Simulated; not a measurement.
**NaAu: one candidate structure**

Aim: relax NaAu from this start, GeS type (Pnma, No. 62), and see where it ends.

Program: an electronic-structure code. Level of theory: DFT PBE, scalar-relativistic, plane waves, PAW. These are calculated values, not measurements.

### Step 1. The starting structure

Symmetry: Pnma, No. 62, orthorhombic system. The conventional cell has a = 10.418 Å, b = 3.642 Å, c = 4.291 Å, α = 90.00°, β = 90.00°, γ = 90.00°. Na (site symmetry m) is surrounded by 3 Au at 2.45 to 2.49 Å. Au (site symmetry m) is surrounded by 3 Na at 2.45 to 2.49 Å.

Coordinates:

```cif
data_structure
_symmetry_space_group_name_H-M 'Pnma'
_symmetry_Int_Tables_number 62
_cell_length_a 10.4179
_cell_length_b 3.6423
_cell_length_c 4.2909
_cell_angle_alpha 90.000
_cell_angle_beta 90.000
_cell_angle_gamma 90.000
_cell_volume 162.82
loop_
_atom_site_label
_atom_site_type_symbol
_atom_site_symmetry_multiplicity
_atom_site_Wyckoff_symbol
_atom_site_fract_x
_atom_site_fract_y
_atom_site_fract_z
_atom_site_occupancy
Na1 Na 4 c 0.12100 0.25000 0.10600 1
Au1 Au 4 c 0.85200 0.25000 0.50300 1
```

### Step 2. Quick check of gap, pressure and forces

Input file input.yaml:

```yaml
crystal:
  lattice:
    - [10.4179155768, 0.0, 0.0]
    - [0.0, 3.6422789133, 0.0]
    - [0.0, 0.0, 4.2909039253]
  atoms:
    - { symbol: Na, position: [0.121, 0.25, 0.106] }
    - { symbol: Na, position: [0.879, 0.75, 0.894] }
    - { symbol: Na, position: [0.379, 0.75, 0.606] }
    - { symbol: Na, position: [0.621, 0.25, 0.394] }
    - { symbol: Au, position: [0.852, 0.25, 0.503] }
    - { symbol: Au, position: [0.148, 0.75, 0.497] }
    - { symbol: Au, position: [0.648, 0.75, 0.003] }
    - { symbol: Au, position: [0.352, 0.25, 0.997] }
basis:
  ecutwfc: 420
kpoints:
  mp_grid: { grid: [2, 6, 4] }
hamiltonian:
  xc: pbe
scf:
  occupations: { method: gaussian, width: 0.1 }
  lower_state_search: "off"
output:
  forces: true
  stress: true
  eigenvalues: true
```

Command:

```
> dft run input.yaml --threads 1 --pin off --max-ram 2560MiB --backend cpu --events-out ev --progress --plain --runs-dir out
```

Standard output (excerpt; [...] marks lines left out):

```text
[...]
SCF converged after 7 iterations
Free energy (F): -58540.456093 eV
[...]
E sigma→0 (E₀):  -58540.449762 eV
Entropy (-TS):   -0.012663 eV (-1.583 meV/atom)
Fermi energy:    10.044101 eV
[...]
--- Forces (eV/Å), atoms counted from 1 ---
  atom   1  Na    -1.75200550     0.00000000    -1.52806944
  atom   2  Na     1.75200550    -0.00000000     1.52806944
  atom   3  Na     1.75200550     0.00000000    -1.52806944
  atom   4  Na    -1.75200550    -0.00000000     1.52806944
  atom   5  Au     1.44801508     0.00000000    -1.64003276
  atom   6  Au    -1.44801508    -0.00000000     1.64003276
  atom   7  Au    -1.44801508     0.00000000    -1.64003276
  atom   8  Au     1.44801508    -0.00000000     1.64003276
[...]
--- Stress (GPa, compression-positive) ---
       14.826427      -0.000000       0.000000
       -0.000000      15.962269      -0.000000
        0.000000      -0.000000      10.205387
  P = ⅓ Tr σ = 13.6647 GPa (136.647 kbar)
--- Band table (eV; the first three rows and the last of 24) ---
[...]
```

It took 13 s on 1 thread of Arm Neoverse V2, shared host; peak memory 0.48 GiB.

The probe gives pressure 13.7 GPa, largest force 2.32 eV/Å, gap on this mesh none (metal). With stress or forces this large, a rough relaxation on a coarse mesh goes ahead of the careful one.

[end of part 1 of 3]
